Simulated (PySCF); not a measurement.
# CsBr (SMILES [Br][Cs]): M06-L/def2-TZVPP (core potential)

What is the vertical singlet–triplet gap of CsBr at M06-L/def2-TZVPP (core potential)? Input form: a Python script.

The calculation is run with PySCF 2.14.0.

2 further runs of the same task are left out: 2 set aside as unsound or not needed.

### Step 1. The structure to begin with

CsBr: 2 atoms, total charge 0, spin state singlet. SMILES: `[Br][Cs]`. Geometry: the measured bond length.

Bond lengths: Br1–Cs2 3.072 Å.

### Step 2. A single-point energy at M06-L/def2-TZVPP (core potential)

Input file input.xyz:

```xyz
2

Br     0.000000     0.000000     0.000000
Cs     0.000000     0.000000     3.072251
```

Input file calc.py:

```python
from pyscf import gto, dft

system = gto.Mole()
system.atom = 'input.xyz'
system.verbose = 3
system.max_memory = 1860
system.ecp = {'Cs': 'def2-svp'}
system.basis = 'def2-tzvpp'
system.charge = 0
system.build()

mf = dft.RKS(system)
mf.xc = 'm06-l'
mf.grids.level = 5
mf.conv_tol = 1e-10
mf.kernel()
if not mf.converged:
    mf = mf.newton().run(mf.mo_coeff, mf.mo_occ)

etot = mf.e_tot
print('Final energy', etot)
```

Run with:

```bash
$ OMP_NUM_THREADS=1 python calc.py
```

Output:

```text
converged SCF energy = -2594.30016069936
Final energy -2594.3001606993644
```

It took 12 s on 1 thread of Arm Neoverse V2, shared host; peak memory 0.45 GiB.

### Step 3. The triplet

Input file calc.py:

```python
from pyscf import gto, dft

mol = gto.M(
    atom=[
    ('Br', (0.000000, 0.000000, 0.000000)),
    ('Cs', (0.000000, 0.000000, 3.072251)),
],
    ecp={'Cs': 'def2-svp'},
    spin=2,
    verbose=3,
    max_memory=1860,
    basis='def2-tzvpp',
)

calc0 = dft.UKS(mol)
calc0.xc = 'm06-l'
calc0.grids.level = 5
calc0.conv_tol = 1e-10
calc0.kernel()
if not calc0.converged:
    calc0 = calc0.newton().run(calc0.mo_coeff, calc0.mo_occ)

etot = calc0.e_tot
print('Final energy', etot)
```

Run with:

```bash
$ OMP_NUM_THREADS=1 python calc.py
```

Output:

```text
WARN: HOMO -0.198856560812363 >= LUMO -0.406819900622717

WARN: HOMO -0.042323306314568 >= LUMO -0.317402470749233

WARN: HOMO -0.0705044706332458 >= LUMO -0.282210396730287

WARN: HOMO -0.0712658188092661 >= LUMO -0.297314795966347

WARN: HOMO -0.0688258238014043 >= LUMO -0.286114819281046

WARN: HOMO -0.0687788697370664 >= LUMO -0.287648591244817

WARN: HOMO -0.0686765571619752 >= LUMO -0.288084428546128

WARN: HOMO -0.0685870091513543 >= LUMO -0.288071285616098

WARN: HOMO -0.0686319838300982 >= LUMO -0.288049015483828

WARN: HOMO -0.0686303504553969 >= LUMO -0.288061421280958

WARN: HOMO -0.0686294206470315 >= LUMO -0.288066754605854

WARN: HOMO -0.0686290775570413 >= LUMO -0.288068759852383

WARN: HOMO -0.0686290838125565 >= LUMO -0.288069541908399

WARN: HOMO -0.0686286029806737 >= LUMO -0.28806915337541

WARN: HOMO -0.0686285625080103 >= LUMO -0.288069492943428

WARN: HOMO -0.0686284020532213 >= LUMO -0.288069199781336

WARN: HOMO -0.068628461459955 >= LUMO -0.288067973517119

WARN: HOMO -0.0686282008379955 >= LUMO -0.288064034929839

WARN: HOMO -0.0686281537486977 >= LUMO -0.28806182195104

WARN: HOMO -0.0686293095396771 >= LUMO -0.287989500259187

WARN: HOMO -0.0686287210394312 >= LUMO -0.288038524863264

WARN: HOMO -0.068627931714083 >= LUMO -0.287996123256015

WARN: HOMO -0.0686282954155928 >= LUMO -0.287998854006428

WARN: HOMO -0.0686282011510073 >= LUMO -0.287932614725509

WARN: HOMO -0.0686285772391528 >= LUMO -0.288093351095377

WARN: HOMO -0.068628624708122 >= LUMO -0.288101749861067

WARN: HOMO -0.0686286415014834 >= LUMO -0.288089136613934

WARN: HOMO -0.0686286875480029 >= LUMO -0.288037748063022

WARN: HOMO -0.0686288585380836 >= LUMO -0.288036407984261

WARN: HOMO -0.0686286581927611 >= LUMO -0.288096664333622

WARN: HOMO -0.068628747992669 >= LUMO -0.288049217525089

WARN: HOMO -0.0686286134573599 >= LUMO -0.288068027033891

WARN: HOMO -0.0686286079612586 >= LUMO -0.288066360577822

WARN: HOMO -0.0686285924572374 >= LUMO -0.288066379227075

WARN: HOMO -0.0686285916704605 >= LUMO -0.288067549312064

WARN: HOMO -0.0686285957292121 >= LUMO -0.28806736818558

converged SCF energy = -2594.12064635836  <S^2> = 2.0057788  2S+1 = 3.0038501
Final energy -2594.120646358356
```

Run time: 65 s. Hardware: 1 thread of Arm Neoverse V2, shared host; peak memory 0.45 GiB.

### Step 4. Outcome

Level: M06-L/def2-TZVPP (core potential).

| quantity | value |
| --- | --- |
| singlet: total energy | -2594.30016 Eh |
| singlet: dipole moment | 10.98 D |
| singlet: HOMO energy | -4.64 eV |
| singlet: LUMO energy | -1.10 eV |
| singlet: HOMO–LUMO gap | 3.53 eV |
| triplet: total energy | -2594.12065 Eh |
| triplet: dipole moment | 2.42 D |
| triplet: HOMO energy (highest over α and β) | -1.87 eV |
| triplet: ⟨S²⟩ | 2.006 |
| vertical energy of the triplet above the singlet | 4.885 eV |

**Reading.** At this shape the triplet lies 4.88 eV (471 kJ/mol) above the singlet.
